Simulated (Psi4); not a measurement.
# UTPSS/6-311++G(2d,2p) (sweep point 8) run of CaF (SMILES [F][Ca])

Aim: the vertical ionisation energy of CaF at UTPSS/6-311++G(2d,2p) (sweep point 8), from 2 runs. The job is set up through a Python script.

The results are computed with Psi4 1.11.

### 1 Starting point

CaF has 2 atoms, charge 0, and is taken as a doublet. SMILES: `[F][Ca]`. Geometry: a GFN2-xTB relaxation, a rough one for these elements and not checked as a minimum.

Bond lengths: F1–Ca2 1.853 Å.

### 2 A single-point energy at UTPSS/6-311++G(2d,2p) (sweep point 8)

Input file calc.py:

```python
import psi4

psi4.set_memory('1600 MB')
psi4.set_num_threads(1)
psi4.core.set_output_file('run.log', False)

m = psi4.geometry("""
0 2
F      0.00000000     0.00000000     0.00000000
Ca     0.00000000     0.00000000     3.50156802
units bohr
symmetry c1
""")

options = {'basis': '6-311++G(2d,2p)', 'reference': 'uks', 'puream': True, 'scf_type': 'pk', 'dft_radial_points': 99, 'dft_spherical_points': 590, 'maxiter': 150}
psi4.set_options(options)

e = psi4.energy('tpss')
print(f'total energy {e:.8f} hartree = {e * 27.211386:.5f} eV')
for k, v in sorted(psi4.core.scalar_variables().items()):
    print(f'{k:45s} {v:18.10f}')
```

Command:

```console
$ python calc.py
```

run.log:

```text
[...]
  Running in c1 symmetry.
[...]
  Nuclear repulsion =   51.405541452254866
[...]
  Multiplicity = 2
[...]
  Nalpha       = 15
  Nbeta        = 14
[...]
    Number of basis functions: 75
[...]
   @UKS iter   1:  -777.18319864417094   -2.42031e-01   1.23902e-02 ADIIS/DIIS
[...]
   @UKS iter  10:  -777.54447638176282   -1.62082e-08   4.48818e-07 DIIS
[...]
   @S^2 Observed:                7.500898616E-01
[...]
    Orbital Energies [Eh]
    ---------------------
    Alpha Occupied:
       1A   -144.696809     2A    -24.322968     3A    -15.110844
       4A    -12.264830     5A    -12.264829     6A    -12.261690
       7A     -1.689749     8A     -1.067165     9A     -0.995571
      10A     -0.995570    11A     -0.927889    12A     -0.311162
      13A     -0.309636    14A     -0.309635    15A     -0.125460
    Alpha Virtual:
      16A     -0.053238    17A     -0.053233    18A     -0.034919
      19A     -0.034614    20A     -0.034613    21A     -0.003557
      22A      0.002266    23A      0.002266    24A      0.009829
      25A      0.018737    26A      0.018737    27A      0.045767
[...]
  @UKS Final Energy:  -777.54447638176282
   => Energetics <=
    Nuclear Repulsion Energy =             51.4055414522548659
    One-Electron Energy =               -1170.9744693079937861
    Two-Electron Energy =                 388.7094595258005256
    DFT Exchange-Correlation Energy =     -46.6850080518245392
    Empirical Dispersion Energy =           0.0000000000000000
    VV10 Nonlocal Energy =                  0.0000000000000000
    Total Energy =                       -777.5444763817628200
[...]
 Multipole Moments:
 ------------------------------------------------------------------------------------
     Multipole            Electronic (a.u.)      Nuclear  (a.u.)        Total (a.u.)
 ------------------------------------------------------------------------------------
 L = 1.  Multiply by 2.5417464519 to convert [e a0] to [Debye]
 Dipole X            :         -0.0000027            0.0000000           -0.0000027
 Dipole Y            :         -0.0000207            0.0000000           -0.0000207
 Dipole Z            :         -0.4001267            1.2058556            0.8057289
 Magnitude           :                                                    0.8057289
[...]
```

The script printed:

```text
total energy -777.54447638 hartree = -21158.06288 eV
CURRENT ENERGY                                   -777.5444763818
CURRENT REFERENCE ENERGY                         -777.5444763818
DD SOLVATION ENERGY                                 0.0000000000
DFT FUNCTIONAL TOTAL ENERGY                      -777.5444763818
DFT TOTAL ENERGY                                 -777.5444763818
DFT VV10 ENERGY                                     0.0000000000
DFT XC ENERGY                                     -46.6850080518
GRID ELECTRONS ALPHA                               14.9999989101
GRID ELECTRONS BETA                                13.9999989389
GRID ELECTRONS TOTAL                               28.9999978490
NUCLEAR REPULSION ENERGY                           51.4055414523
ONE-ELECTRON ENERGY                             -1170.9744693080
PCM POLARIZATION ENERGY                             0.0000000000
PE ENERGY                                           0.0000000000
SCF ITERATION ENERGY                             -777.5444763818
SCF ITERATIONS                                     10.0000000000
SCF TOTAL ENERGY                                 -777.5444763818
TWO-ELECTRON ENERGY                               388.7094595258
XC GRID RADIAL POINTS                              99.0000000000
XC GRID SPHERICAL POINTS                          590.0000000000
XC GRID TOTAL POINTS                           114790.0000000000
```

Wall time 11 s (1 thread of Intel Xeon Platinum 8488C (Sapphire Rapids), shared host); peak memory 0.76 GiB.

### 3 The singlet cation

Input file run.py:

```python
import psi4

psi4.set_memory('1600 MB')
psi4.set_num_threads(1)
psi4.core.set_output_file('run.log', False)

geom = psi4.geometry("""
1 1
F      0.00000000     0.00000000     0.00000000
Ca     0.00000000     0.00000000     3.50156802
units au
symmetry c1
""")

psi4.set_options(dict(basis='6-311++G(2d,2p)', puream=True, scf_type='pk', dft_radial_points=99, dft_spherical_points=590))

E, wfn = psi4.energy('tpss', molecule=geom, return_wfn=True)
print(f'total energy {E:.8f} hartree = {E * 27.211386:.5f} eV')
for k, v in sorted(psi4.core.scalar_variables().items()):
    print(f'{k:45s} {v:18.10f}')
```

Command:

```console
$ python run.py
```

run.log:

```text
[...]
  Running in c1 symmetry.
[...]
  Nuclear repulsion =   51.405541452254866
[...]
  Multiplicity = 1
[...]
  Nalpha       = 14
  Nbeta        = 14
[...]
    Number of basis functions: 75
[...]
   @RKS iter   1:  -777.16296542233385   -2.21798e-01   1.07923e-02 ADIIS/DIIS
[...]
   @RKS iter   9:  -777.34084720092608   -1.56442e-08   3.29251e-07 DIIS
[...]
    Orbital Energies [Eh]
    ---------------------
    Doubly Occupied:
       1A   -144.947969     2A    -24.521208     3A    -15.357796
       4A    -12.511947     5A    -12.511947     6A    -12.509559
       7A     -1.931082     8A     -1.284576     9A     -1.236687
      10A     -1.236687    11A     -1.143893    12A     -0.506722
      13A     -0.501892    14A     -0.501892
[...]
  @RKS Final Energy:  -777.34084720092608
   => Energetics <=
    Nuclear Repulsion Energy =             51.4055414522548659
    One-Electron Energy =               -1164.4192837854309346
    Two-Electron Energy =                 382.2127098354553709
    DFT Exchange-Correlation Energy =     -46.5398147032054368
    Empirical Dispersion Energy =           0.0000000000000000
    VV10 Nonlocal Energy =                  0.0000000000000000
    Total Energy =                       -777.3408472009260777
[...]
 Multipole Moments:
 ------------------------------------------------------------------------------------
     Multipole            Electronic (a.u.)      Nuclear  (a.u.)        Total (a.u.)
 ------------------------------------------------------------------------------------
 L = 1.  Multiply by 2.5417464519 to convert [e a0] to [Debye]
 Dipole X            :          0.0000000            0.0000000            0.0000000
 Dipole Y            :          0.0000000            0.0000000            0.0000000
 Dipole Z            :          1.8545974            1.2058556            3.0604530
 Magnitude           :                                                    3.0604530
[...]
```

The script printed:

```text
total energy -777.34084720 hartree = -21152.52185 eV
CURRENT ENERGY                                   -777.3408472009
CURRENT REFERENCE ENERGY                         -777.3408472009
DD SOLVATION ENERGY                                 0.0000000000
DFT FUNCTIONAL TOTAL ENERGY                      -777.3408472009
DFT TOTAL ENERGY                                 -777.3408472009
DFT VV10 ENERGY                                     0.0000000000
DFT XC ENERGY                                     -46.5398147032
GRID ELECTRONS ALPHA                               13.9999987677
GRID ELECTRONS BETA                                13.9999987677
GRID ELECTRONS TOTAL                               27.9999975354
NUCLEAR REPULSION ENERGY                           51.4055414523
ONE-ELECTRON ENERGY                             -1164.4192837854
PCM POLARIZATION ENERGY                             0.0000000000
PE ENERGY                                           0.0000000000
SCF ITERATION ENERGY                             -777.3408472009
SCF ITERATIONS                                      9.0000000000
SCF TOTAL ENERGY                                 -777.3408472009
TWO-ELECTRON ENERGY                               382.2127098355
XC GRID RADIAL POINTS                              99.0000000000
XC GRID SPHERICAL POINTS                          590.0000000000
XC GRID TOTAL POINTS                           114790.0000000000
```

Wall time 7.5 s (1 thread of Intel Xeon Platinum 8488C (Sapphire Rapids), shared host); peak memory 0.76 GiB.

### 4 Outcome

Level: UTPSS/6-311++G(2d,2p) (sweep point 8).

```
                                          quantity          value
                         doublet CaF: total energy  -777.54448 Eh
                        doublet CaF: dipole moment         2.05 D
   doublet CaF: HOMO energy (highest over α and β)       -3.41 eV
    doublet CaF: LUMO energy (lowest over α and β)       -2.58 eV
                                 doublet CaF: ⟨S²⟩          0.750
                      singlet cation: total energy  -777.34085 Eh
                       singlet cation: HOMO energy      -13.66 eV
                       singlet cation: LUMO energy       -7.67 eV
                     singlet cation: HOMO–LUMO gap        5.99 eV
vertical ionisation energy (to the singlet cation)       5.541 eV
```

Removing an electron at fixed nuclei costs 5.54 eV (128 kcal/mol). 
